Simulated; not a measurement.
# ZrSb3: a trial structure relaxed, part 2 of 3

Where does ZrSb3 go from the start given, Na3As type (P6_3/mmc, No. 194)?

DFT PBE, scalar-relativistic, plane waves, PAW. The steps go on from the part before.

### 3 Coarse relaxation


input.yaml reads:

```yaml
crystal:
  lattice:
    - [5.3452833392, 0.0, 0.0]
    - [-2.6726416696, 4.6291511622, 0.0]
    - [0.0, 0.0, 9.3383419799]
  atoms:
    - { symbol: Zr, position: [0.3333333333, 0.6666666667, 0.25] }
    - { symbol: Zr, position: [0.6666666667, 0.3333333333, 0.75] }
    - { symbol: Sb, position: [0.0, 0.0, 0.25] }
    - { symbol: Sb, position: [0.0, 0.0, 0.75] }
    - { symbol: Sb, position: [0.3333333333, 0.6666666667, 0.5833] }
    - { symbol: Sb, position: [0.6666666667, 0.3333333333, 0.0833] }
    - { symbol: Sb, position: [0.3333333333, 0.6666666667, 0.9167] }
    - { symbol: Sb, position: [0.6666666667, 0.3333333333, 0.4167] }
basis:
  ecutwfc: 420
kpoints:
  mp_grid: { grid: [6, 6, 2] }
hamiltonian:
  xc: pbe
scf:
  occupations: { method: gaussian, width: 0.1 }
  lower_state_search: "off"
output:
  forces: true
  stress: true
  eigenvalues: true
relax:
  adjacent_minimum: "off"
  f_tol: 0.04
  max_steps: 70
  cell: { stress_tol: 0.4 }
```

On the command line:

```console
$ dft run input.yaml --threads 1 --pin off --max-ram 2560MiB --backend cpu --events-out ev --progress --plain --runs-dir out
```

The program printed:

```text
Warning: RAYON_NUM_THREADS=1 ignored (pool sized by the plan → 1); use --threads N
Engine: dft, x86_64-unknown-linux-gnu
Pseudopotentials: kind: paw
Pseudopotential: Zr, paw, valence charge 12, recommended cutoff 420 eV (normal), Zr.paw
Pseudopotential: Sb, paw, valence charge 15, recommended cutoff 420 eV (normal), Sb.paw
Functional definition: PBE
  parameter kappa = 0.804
  parameter beta = 0.06672455060314922
  exchange = pbe_x(kappa = kappa, mu = beta*pi^2/3)
  correlation = pbe_c(beta = beta)
Crystal: 8 atoms, lattice volume = 231.069 Å³
Basis set: ecut = 420 eV, 4465 PW (Γ), exchange–correlation on 72×72×128 points (8 copies of the dense FFT grid, shifted against one another)
Bands: 69, of which v1, the nominal top of the filled ones, is band 57 counted from 1 (56 counted from 0)
Symmetry: 24 space group operations
Space group: P63/mmc (ITA 194), of the structure as read, at distance tolerance 6.1e-5 Å
k-points: 14 of 72
Non-local potential: Zr, projectors of the file, l = 0: 3, l = 1: 2, l = 2: 2, l = 3: 2
Non-local potential: Sb, projectors of the file, l = 0: 2, l = 1: 2, l = 2: 2, l = 3: 2
PAW form: soft (Blöchl's): semilocal exchange-correlation on the pseudo side does not see the compensation charge
PAW one-centre angular grid: Zr, 590 points (default); XC on 64 Gauss nodes
PAW one-centre angular grid: Sb, 590 points (default); XC on 64 Gauss nodes
Initial density: superposition of atomic densities (neutral atoms: chi_scale 0, normalization atom), corrected by the library's trained network
Initial wavefunctions: pseudopotential atomic-orbital guess
Functional: x = pbe(κ = 0.804, μ = 0.2195149727645171), c = pbe(β = 0.06672455060314922)
SCF iter   1: F=—  HF=-47275.287061 eV  |F-HF|=—  |Δ(HF+E_count)|=         —  Δρ=4.30e-3  dr2=1.08e-1  ethr=1.77e-3  ⟨swp⟩=6.2  Hψ=3743  notcnv=0
preconditioner: auto → Kerker (q_TF=auto, 2.425 Å⁻¹)  [metal: Δε(μ)=0.073 eV  Ē_g=6.244 eV  σ=0.100 eV  W_gap=0.39  n_scr=42 (ndim 8)  ℏωp=15.1 eV  f_vac=0.002  D(μ)=5.10/eV (n_scr^D=34)]
SCF iter   2: F=—  HF=-47275.275604 eV  |F-HF|=—  |Δ(HF+E_count)|=   1.15e-2  Δρ=2.45e-3  dr2=3.34e-2  ethr=9.51e-5  ⟨swp⟩=1.1  Hψ=1121  notcnv=0
SCF iter   3: F=—  HF=-47275.272417 eV  |F-HF|=—  |Δ(HF+E_count)|=   3.19e-3  Δρ=6.89e-4  dr2=1.25e-3  ethr=2.93e-5  ⟨swp⟩=2.0  Hψ=1077  notcnv=0
SCF iter   4: F=—  HF=-47275.272101 eV  |F-HF|=—  |Δ(HF+E_count)|=   3.16e-4  Δρ=2.75e-4  dr2=1.86e-4  ethr=1.09e-6  ⟨swp⟩=2.9  Hψ=1702  notcnv=0
SCF iter   5: F=—  HF=-47275.272104 eV  |F-HF|=—  |Δ(HF+E_count)|=   2.78e-6  Δρ=1.21e-4  dr2=3.00e-5  ethr=1.63e-7  ⟨swp⟩=2.0  Hψ=1689  notcnv=0
SCF iter   6: F=—  HF=-47275.272266 eV  |F-HF|=—  |Δ(HF+E_count)|=   1.62e-4  Δρ=2.91e-5  dr2=4.43e-6  ethr=2.63e-8  ⟨swp⟩=2.0  Hψ=1679  notcnv=0
SCF iter   7: F=—  HF=-47275.272267 eV  |F-HF|=—  |Δ(HF+E_count)|=   1.78e-6  Δρ=1.06e-5  dr2=3.21e-7  ethr=3.89e-9  ⟨swp⟩=2.0  Hψ=1397  notcnv=0
SCF iter   8: F=-47275.272267 eV  HF=-47275.272267 eV  |F-HF|=2.71e-8  |Δ(HF+E_count)|=   5.18e-8  Δρ=4.26e-6  dr2=3.15e-8  ethr=8.77e-11  ⟨swp⟩=10.4  Hψ=3881  notcnv=0
SCF 1 converged in 8 iterations: F = -47275.272267 eV  dr2 = 3.15e-8
relax step   1: F+E_penalty+E_count = -47275.27226747 eV  Δ(F+E_penalty+E_count) = +0.000e0 eV  max|allowed force component| = 4.657e-1 eV/Å  Δτ_max = 0.0000 Å  P = -5.082 GPa  Ω = 231.069 Å³  (8 SCF iters, dr2 threshold 1.00e-7 eV, accepted)
Crystal: 8 atoms, lattice volume = 209.262 Å³
Basis set: ecut = 420 eV, 4153 PW (Γ), exchange–correlation on 72×72×128 points (8 copies of the dense FFT grid, shifted against one another)
Initial density: handed on by an earlier stage of this run
Initial wavefunctions: those handed on with the density
iter 1 solved again at ethr=8.26e-4 eV; its pass at ethr=3.10e-3 eV (dr2=9.42e-1 eV) is discarded
SCF iter   1: F=—  HF=-47276.077864 eV  |F-HF|=—  |Δ(HF+E_count)|=         —  Δρ=1.14e-2  dr2=9.53e-1  ethr=8.26e-4  ⟨swp⟩=1.0  Hψ=4663  notcnv=0
preconditioner: auto → Kerker (q_TF=auto, 2.466 Å⁻¹)  [metal: Δε(μ)=0.021 eV  Ē_g=6.564 eV  σ=0.100 eV  W_gap=0.12  n_scr=36 (ndim 8)  ℏωp=15.8 eV  f_vac=0.000  D(μ)=9.38/eV (n_scr^D=80)]
SCF iter   2: F=—  HF=-47275.969032 eV  |F-HF|=—  |Δ(HF+E_count)|=   1.09e-1  Δρ=6.61e-3  dr2=3.29e-1  ethr=8.26e-4  ⟨swp⟩=1.9  Hψ=1047  notcnv=0
SCF iter   3: F=—  HF=-47275.909564 eV  |F-HF|=—  |Δ(HF+E_count)|=   5.95e-2  Δρ=9.60e-4  dr2=5.28e-3  ethr=2.89e-4  ⟨swp⟩=2.1  Hψ=1260  notcnv=0
SCF iter   4: F=—  HF=-47275.909533 eV  |F-HF|=—  |Δ(HF+E_count)|=   3.01e-5  Δρ=4.03e-4  dr2=7.58e-4  ethr=4.63e-6  ⟨swp⟩=2.0  Hψ=1243  notcnv=0
SCF iter   5: F=—  HF=-47275.909721 eV  |F-HF|=—  |Δ(HF+E_count)|=   1.88e-4  Δρ=1.28e-4  dr2=8.13e-5  ethr=6.65e-7  ⟨swp⟩=2.0  Hψ=1219  notcnv=0
SCF iter   6: F=—  HF=-47275.909741 eV  |F-HF|=—  |Δ(HF+E_count)|=   2.02e-5  Δρ=4.02e-5  dr2=6.29e-6  ethr=7.13e-8  ⟨swp⟩=2.0  Hψ=1215  notcnv=0
SCF iter   7: F=-47275.909743 eV  HF=-47275.909743 eV  |F-HF|=2.47e-8  |Δ(HF+E_count)|=   2.08e-6  Δρ=1.14e-5  dr2=4.62e-7  ethr=7.02e-10  ⟨swp⟩=8.6  Hψ=4126  notcnv=0
SCF 2 converged in 7 iterations: F = -47275.909743 eV  dr2 = 4.62e-7
relax step   2: F+E_penalty+E_count = -47275.90974343 eV  Δ(F+E_penalty+E_count) = -6.375e-1 eV  max|allowed force component| = 8.144e-2 eV/Å  Δτ_max = 0.0759 Å  P = +1.060 GPa  Ω = 209.262 Å³  energy of the carried Pulay correction = +4.168e-3 eV  (7 SCF iters, dr2 threshold 8.00e-7 eV, accepted)
Crystal: 8 atoms, lattice volume = 212.291 Å³
Basis set: ecut = 420 eV, 4167 PW (Γ), exchange–correlation on 72×72×128 points (8 copies of the dense FFT grid, shifted against one another)
iter 1 solved again at ethr=2.15e-5 eV; its pass at ethr=3.10e-3 eV (dr2=2.45e-2 eV) is discarded
SCF iter   1: F=—  HF=-47275.982060 eV  |F-HF|=—  |Δ(HF+E_count)|=         —  Δρ=2.35e-3  dr2=2.50e-2  ethr=2.15e-5  ⟨swp⟩=1.5  Hψ=5114  notcnv=0
preconditioner: auto → Kerker (q_TF=auto, 2.460 Å⁻¹)  [metal: Δε(μ)=0.046 eV  Ē_g=6.629 eV  σ=0.100 eV  W_gap=0.25  n_scr=48 (ndim 8)  ℏωp=15.7 eV  f_vac=0.004  D(μ)=8.68/eV (n_scr^D=68)]
SCF iter   2: F=—  HF=-47275.979187 eV  |F-HF|=—  |Δ(HF+E_count)|=   2.87e-3  Δρ=1.42e-3  dr2=8.91e-3  ethr=2.15e-5  ⟨swp⟩=1.3  Hψ=972  notcnv=0
SCF iter   3: F=—  HF=-47275.977681 eV  |F-HF|=—  |Δ(HF+E_count)|=   1.51e-3  Δρ=1.91e-4  dr2=1.25e-4  ethr=7.81e-6  ⟨swp⟩=2.0  Hψ=1132  notcnv=0
SCF iter   4: F=—  HF=-47275.977871 eV  |F-HF|=—  |Δ(HF+E_count)|=   1.91e-4  Δρ=5.83e-5  dr2=1.70e-5  ethr=1.10e-7  ⟨swp⟩=2.0  Hψ=1230  notcnv=0
SCF iter   5: F=—  HF=-47275.977870 eV  |F-HF|=—  |Δ(HF+E_count)|=   9.33e-7  Δρ=2.12e-5  dr2=2.65e-6  ethr=1.49e-8  ⟨swp⟩=2.3  Hψ=1376  notcnv=0
SCF iter   6: F=-47275.977870 eV  HF=-47275.977870 eV  |F-HF|=9.01e-9  |Δ(HF+E_count)|=   1.12e-7  Δρ=8.17e-6  dr2=3.38e-7  ethr=7.02e-10  ⟨swp⟩=6.9  Hψ=3638  notcnv=0
SCF 3 converged in 6 iterations: F = -47275.977870 eV  dr2 = 3.38e-7
relax step   3: F+E_penalty+E_count = -47275.97787034 eV  Δ(F+E_penalty+E_count) = -6.813e-2 eV  max|allowed force component| = 1.430e-1 eV/Å  Δτ_max = 0.0228 Å  P = +0.259 GPa  Ω = 212.291 Å³  energy of the carried Pulay correction = +3.565e-3 eV  (6 SCF iters, dr2 threshold 8.00e-7 eV, accepted)
Crystal: 8 atoms, lattice volume = 213.779 Å³
Basis set: ecut = 420 eV, 4227 PW (Γ), exchange–correlation on 72×72×128 points (8 copies of the dense FFT grid, shifted against one another)
iter 1 solved again at ethr=1.04e-5 eV; its pass at ethr=3.10e-3 eV (dr2=1.18e-2 eV) is discarded
SCF iter   1: F=—  HF=-47275.993282 eV  |F-HF|=—  |Δ(HF+E_count)|=         —  Δρ=1.71e-3  dr2=1.20e-2  ethr=1.04e-5  ⟨swp⟩=2.0  Hψ=4665  notcnv=0
preconditioner: auto → Kerker (q_TF=auto, 2.457 Å⁻¹)  [metal: Δε(μ)=0.096 eV  Ē_g=6.581 eV  σ=0.100 eV  W_gap=0.45  n_scr=48 (ndim 8)  ℏωp=15.7 eV  f_vac=0.004  D(μ)=6.32/eV (n_scr^D=36)]
SCF iter   2: F=—  HF=-47275.991682 eV  |F-HF|=—  |Δ(HF+E_count)|=   1.60e-3  Δρ=1.01e-3  dr2=4.13e-3  ethr=1.04e-5  ⟨swp⟩=1.4  Hψ=976  notcnv=0
SCF iter   3: F=—  HF=-47275.990961 eV  |F-HF|=—  |Δ(HF+E_count)|=   7.21e-4  Δρ=1.47e-4  dr2=7.91e-5  ethr=3.63e-6  ⟨swp⟩=2.0  Hψ=1126  notcnv=0
SCF iter   4: F=—  HF=-47275.991152 eV  |F-HF|=—  |Δ(HF+E_count)|=   1.91e-4  Δρ=5.17e-5  dr2=1.37e-5  ethr=6.94e-8  ⟨swp⟩=2.0  Hψ=1224  notcnv=0
SCF iter   5: F=—  HF=-47275.991153 eV  |F-HF|=—  |Δ(HF+E_count)|=   3.29e-7  Δρ=1.86e-5  dr2=2.14e-6  ethr=1.20e-8  ⟨swp⟩=2.0  Hψ=1200  notcnv=0
SCF iter   6: F=-47275.991153 eV  HF=-47275.991153 eV  |F-HF|=1.08e-8  |Δ(HF+E_count)|=   1.96e-7  Δρ=7.18e-6  dr2=2.49e-7  ethr=7.02e-10  ⟨swp⟩=6.5  Hψ=3607  notcnv=0
SCF 4 converged in 6 iterations: F = -47275.991153 eV  dr2 = 2.49e-7
relax step   4: F+E_penalty+E_count = -47275.99115280 eV  Δ(F+E_penalty+E_count) = -1.328e-2 eV  max|allowed force component| = 1.317e-2 eV/Å  Δτ_max = 0.0347 Å  P = +0.068 GPa  Ω = 213.779 Å³  energy of the carried Pulay correction = +3.271e-3 eV  (6 SCF iters, dr2 threshold 8.00e-7 eV, accepted)
Basis set: ecut = 420 eV, 4227 PW (Γ), exchange–correlation on 72×72×144 points (8 copies of the dense FFT grid, shifted against one another)
Initial wavefunctions: pseudopotential atomic-orbital guess (no wavefunctions were taken with the density)
iter 1 solved again at ethr=3.74e-7 eV; its pass at ethr=3.10e-3 eV (dr2=4.27e-4 eV) is discarded
SCF iter   1: F=—  HF=-47275.987983 eV  |F-HF|=—  |Δ(HF+E_count)|=         —  Δρ=9.44e-5  dr2=2.33e-6  ethr=3.74e-7  ⟨swp⟩=3.0  Hψ=5908  notcnv=0
preconditioner: auto → Kerker (q_TF=auto, 2.457 Å⁻¹)  [metal: Δε(μ)=0.100 eV  Ē_g=6.570 eV  σ=0.100 eV  W_gap=0.47  n_scr=48 (ndim 8)  ℏωp=15.7 eV  f_vac=0.004  D(μ)=6.44/eV (n_scr^D=36)]
SCF iter   2: F=—  HF=-47275.987961 eV  |F-HF|=—  |Δ(HF+E_count)|=   2.22e-5  Δρ=5.07e-5  dr2=7.62e-7  ethr=2.05e-9  ⟨swp⟩=2.2  Hψ=1767  notcnv=0
SCF iter   3: F=—  HF=-47275.987964 eV  |F-HF|=—  |Δ(HF+E_count)|=   2.71e-6  Δρ=3.22e-6  dr2=4.36e-8  ethr=6.68e-10  ⟨swp⟩=3.0  Hψ=1782  notcnv=0
SCF iter   4: F=—  HF=-47275.987964 eV  |F-HF|=—  |Δ(HF+E_count)|=   1.09e-8  Δρ=1.44e-6  dr2=1.17e-8  ethr=3.82e-11  ⟨swp⟩=2.0  Hψ=1198  notcnv=0
iter 5 did not close the SCF: its close was put off for the readings that it lacked (scf_convergence_deferred on its scf_iter line)
SCF iter   5: F=-47275.987964 eV  HF=-47275.987964 eV  |F-HF|=8.00e-11  |Δ(HF+E_count)|=   3.38e-9  Δρ=5.89e-7  dr2=1.46e-9  ethr=1.03e-11  ⟨swp⟩=2.0  Hψ=1227  notcnv=0
SCF iter   6: F=-47275.987964 eV  HF=-47275.987964 eV  |F-HF|=1.46e-11  |Δ(HF+E_count)|=  3.35e-10  Δρ=1.33e-7  dr2=7.19e-11  ethr=1.28e-12  ⟨swp⟩=2.1  Hψ=2863  notcnv=0
SCF 5 converged in 6 iterations: F = -47275.987964 eV  dr2 = 7.19e-11
relax step   5: F+E_penalty+E_count = -47275.98796357 eV  Δ(F+E_penalty+E_count) = +3.189e-3 eV  max|allowed force component| = 1.328e-2 eV/Å  Δτ_max = 0.0000 Å  P = +0.065 GPa  Ω = 213.779 Å³  stress off target by 1.71e-1 GPa  SCF on the basis re-selected at this cell (its energy is not comparable with the rows above)  (6 SCF iters)
basis re-selected at this cell: Δ(F+E_penalty+E_count) = +3.189e-3 eV, ΔP = -0.003 GPa vs the last step (what re-selecting the basis moved, of the pressure what is left beyond the Pulay correction that the steps carried, after the strain that the cell walked since its last selection, with what the two solves' SCF thresholds leave and, on support functions, any second-order correction that the steps lacked; it is no measure of the basis error at this ecutwfc). The dense FFT grid was sized anew with the basis: this SCF ran on 36×36×72 points, the steps before it on 36×36×64, so part of this shift can come from that change (see relax.cell in the input reference). This SCF's stress stands 1.71e-1 GPa from its target on what of the cell is left free (relax.cell.stress_tol is 4.00e-1 GPa) and its largest allowed force component is 1.33e-2 eV/Å (relax.f_tol is 4.00e-2 eV/Å): within both
SCF converged after 6 iterations
Free energy (F): -47275.987964 eV
Harris-Foulkes:  -47275.987964 eV  (|F-HF|=1.46e-11)
Internal energy: -47275.955744 eV  (E = F + TS)
E sigma→0 (E₀):  -47275.971854 eV
Entropy (-TS):   -0.032219 eV (-4.027 meV/atom)
Fermi energy:    11.630374 eV
--- Per-component energies (eV) ---
  E_band       = -1103.540184
  E_kinetic    = 1907.602174
  E_local      = -10340.950676  (includes V_loc(G=0)·N_el)
  E_nonlocal   = 2334.427939
  E_hartree    = 4542.329018
  E_xc         = -1154.868676
  E_vxc        = -960.756262  (∫ρ·V_xc dr)
  E_paw        = -33360.928145  (= ΣΔE_a)
  E_vpaw       = -3128.521995  (= ΣTr[D̂ρ^β])
  E_aug_tail   = 0.000040  (compensation charges beyond the density's cutoff)
  E_ewald      = -11203.567418
  E_smearing   = -0.032219  (= −TS)
  E_closure    = -0.000000  (closes the sum)
  Σ components = -47275.987964   (vs F -47275.987964, Δ=0.00e0)
--- Forces (eV/Å), atoms counted from 1 ---
  atom   1  Zr     0.00000000    -0.00000000     0.00000000
  atom   2  Zr    -0.00000000     0.00000000    -0.00000000
  atom   3  Sb    -0.00000000     0.00000000    -0.00000000
  atom   4  Sb     0.00000000    -0.00000000     0.00000000
  atom   5  Sb     0.00000000    -0.00000000    -0.01328406
  atom   6  Sb     0.00000000     0.00000000    -0.01328406
  atom   7  Sb    -0.00000000    -0.00000000     0.01328406
  atom   8  Sb    -0.00000000     0.00000000     0.01328406
  max |Σ_I F_I| component: 6.94e-18 eV/Å
--- Stress (GPa, compression-positive) ---
        0.170662       0.000000       0.000000
       -0.000000       0.170662      -0.000000
        0.000000      -0.000000      -0.145587
  P = ⅓ Tr σ = 0.0652 GPa (0.652 kbar)
--- Band table (eV; the first three rows and the last of 14) ---
  k-point 0: bands = ["-37.5716", "-37.5715", "-17.4641", "-17.4641", "-17.4633", "-17.4633", "-17.4440", "-17.4440", "-17.4410", "-17.4410", "-17.3783", "-17.3783", "-17.3713", "-17.3707", "-17.3707", "-17.3595", "-17.3583", "-17.3559", "-17.3559", "-17.3479", "-17.3479", "-17.3406", "-17.0196", "-17.0188", "-16.9770", "-16.9770", "-16.9769", "-16.9769", "-16.9420", "-16.9420", "-16.9405", "-16.9405", "-15.6238", "-15.6110", "-15.5779", "-15.5779", "-15.5755", "-15.5755", "-0.2631", "1.0639", "1.2175", "3.5795", "4.6432", "5.1351", "7.9814", "7.9814", "8.1580", "8.1580", "8.9499", "8.9527", "8.9527", "9.1943", "9.7210", "10.1413", "10.1413", "10.9388", "11.8759", "11.8759", "12.0950", "12.0950", "12.8522", "13.1342", "13.1342", "13.6186", "13.6186", "13.7192", "13.8316", "14.4308", "14.4308"]
  k-point 1: bands = ["-37.5716", "-37.5716", "-17.4637", "-17.4637", "-17.4637", "-17.4637", "-17.4425", "-17.4425", "-17.4425", "-17.4425", "-17.3751", "-17.3751", "-17.3751", "-17.3751", "-17.3739", "-17.3739", "-17.3513", "-17.3513", "-17.3513", "-17.3513", "-17.3409", "-17.3409", "-17.0192", "-17.0192", "-16.9769", "-16.9769", "-16.9769", "-16.9769", "-16.9413", "-16.9413", "-16.9413", "-16.9413", "-15.6175", "-15.6175", "-15.5767", "-15.5767", "-15.5767", "-15.5767", "0.1112", "0.1112", "2.5442", "2.5442", "5.0265", "5.0265", "8.0276", "8.0276", "8.0276", "8.0276", "9.3225", "9.3225", "9.5003", "9.5003", "9.5003", "9.5003", "10.1691", "10.1691", "12.2341", "12.2341", "12.4692", "12.4692", "12.4692", "12.4692", "12.7540", "12.7540", "12.7540", "12.7540", "15.2320", "15.2320", "15.2320"]
  k-point 2: bands = ["-37.5715", "-37.5715", "-17.4669", "-17.4661", "-17.4633", "-17.4623", "-17.4399", "-17.4389", "-17.4375", "-17.4358", "-17.3829", "-17.3795", "-17.3759", "-17.3722", "-17.3686", "-17.3660", "-17.3573", "-17.3562", "-17.3529", "-17.3506", "-17.3483", "-17.3356", "-17.0238", "-17.0230", "-16.9781", "-16.9777", "-16.9772", "-16.9768", "-16.9384", "-16.9372", "-16.9328", "-16.9318", "-15.6217", "-15.6106", "-15.5878", "-15.5855", "-15.5832", "-15.5805", "-0.0518", "1.2249", "1.3997", "3.4306", "4.3482", "4.3969", "7.4758", "7.7514", "8.2799", "8.4734", "8.5167", "8.6788", "8.9551", "9.8235", "10.0355", "10.2721", "10.6782", "10.8713", "11.3750", "11.8761", "12.1592", "12.5109", "12.7682", "12.8526", "13.3145", "13.8335", "13.8944", "13.9878", "14.3147", "14.3853", "14.6683"]
  k-point 13: bands = ["-37.5713", "-37.5713", "-17.4761", "-17.4761", "-17.4420", "-17.4420", "-17.4416", "-17.4416", "-17.4155", "-17.4155", "-17.3918", "-17.3918", "-17.3846", "-17.3846", "-17.3844", "-17.3844", "-17.3532", "-17.3532", "-17.3508", "-17.3508", "-17.3338", "-17.3338", "-17.0334", "-17.0334", "-16.9798", "-16.9798", "-16.9789", "-16.9789", "-16.9227", "-16.9227", "-16.9060", "-16.9060", "-15.6134", "-15.6134", "-15.6115", "-15.6115", "-15.6099", "-15.6099", "1.8732", "1.8732", "2.4353", "2.4353", "2.4576", "2.4576", "7.3594", "7.3594", "7.3983", "7.3983", "7.7215", "7.7215", "10.1516", "10.1516", "10.7169", "10.7169", "10.8896", "10.8896", "12.4368", "12.4368", "12.4963", "12.4963", "13.2492", "13.2492", "13.7062", "13.7062", "14.6082", "14.6082", "15.3920", "15.3920", "15.7449"]
--- Relaxed structure (4 steps of the walk, 4 accepted, 1 SCFs on fresh bases) ---
  F+E_penalty+E_count = -47275.98796357 eV   max|allowed force component| = 1.328e-2 eV/Å   (the final SCF, on the basis selected at the relaxed cell)
  cell:  # Å, volume = 213.7789 Å³
    - [5.046641528007774, 0.0, -2.1250032693045346e-33]
    - [-2.523320764003887, 4.370519767048249, 1.2320035780785697e-33]
    - [-7.81564880479161e-34, 7.327170754492135e-34, 9.692355435025975]
  atoms:
    - { symbol: Zr, position: [0.3333333333333333, 0.6666666666666666, 0.24999999999999997] }
    - { symbol: Zr, position: [0.6666666666666666, 0.3333333333333333, 0.75] }
    - { symbol: Sb, position: [8.784107069955226e-35, 1.2160615490946702e-33, 0.24999999999999997] }
    - { symbol: Sb, position: [-1.7011475517747175e-33, -2.3619156958538687e-33, 0.75] }
    - { symbol: Sb, position: [0.3333333333333333, 0.6666666666666666, 0.5690161174168453] }
    - { symbol: Sb, position: [0.6666666666666666, 0.3333333333333333, 0.06901611741684528] }
    - { symbol: Sb, position: [0.3333333333333333, 0.6666666666666666, 0.9309838825831548] }
    - { symbol: Sb, position: [0.6666666666666666, 0.3333333333333333, 0.43098388258315473] }
```

It took 63 s on 1 thread of Intel Xeon Platinum 8488C (Sapphire Rapids), shared host; peak memory 0.6 GiB.

Step by step:

```csv
step,energy from step 1 (eV/cell),largest force component (eV/Å),pressure (GPa),volume (Å³)
1,0.0000,0.4657,-5.08,231.07
2,-0.6375,0.0814,1.06,209.26
3,-0.7056,0.1430,0.26,212.29
4,-0.7189,0.0132,0.07,213.78
5,-0.7157,0.0133,0.07,213.78
```

Step 1 is the start. Step 5 repeats the geometry before it on a plane-wave basis chosen anew for that cell, so its energy need not be comparable with the rows above.

|  | before | after | change |
| --- | --- | --- | --- |
| a (Å) | 5.345 | 5.047 | -5.6 % |
| b (Å) | 5.345 | 5.047 | -5.6 % |
| c (Å) | 9.338 | 9.692 | +3.8 % |
| volume (Å³/atom) | 28.88 | 26.72 | -7.5 % |
| shortest distance (Å) | 3.086 | 2.914 | -5.6 % |
| space group (0.01 Å) | P6_3/mmc | P6_3/mmc | same |

The run keeps the 24 symmetry operations of the start, so it could not have lowered the symmetry.

[end of part 2 of 3]
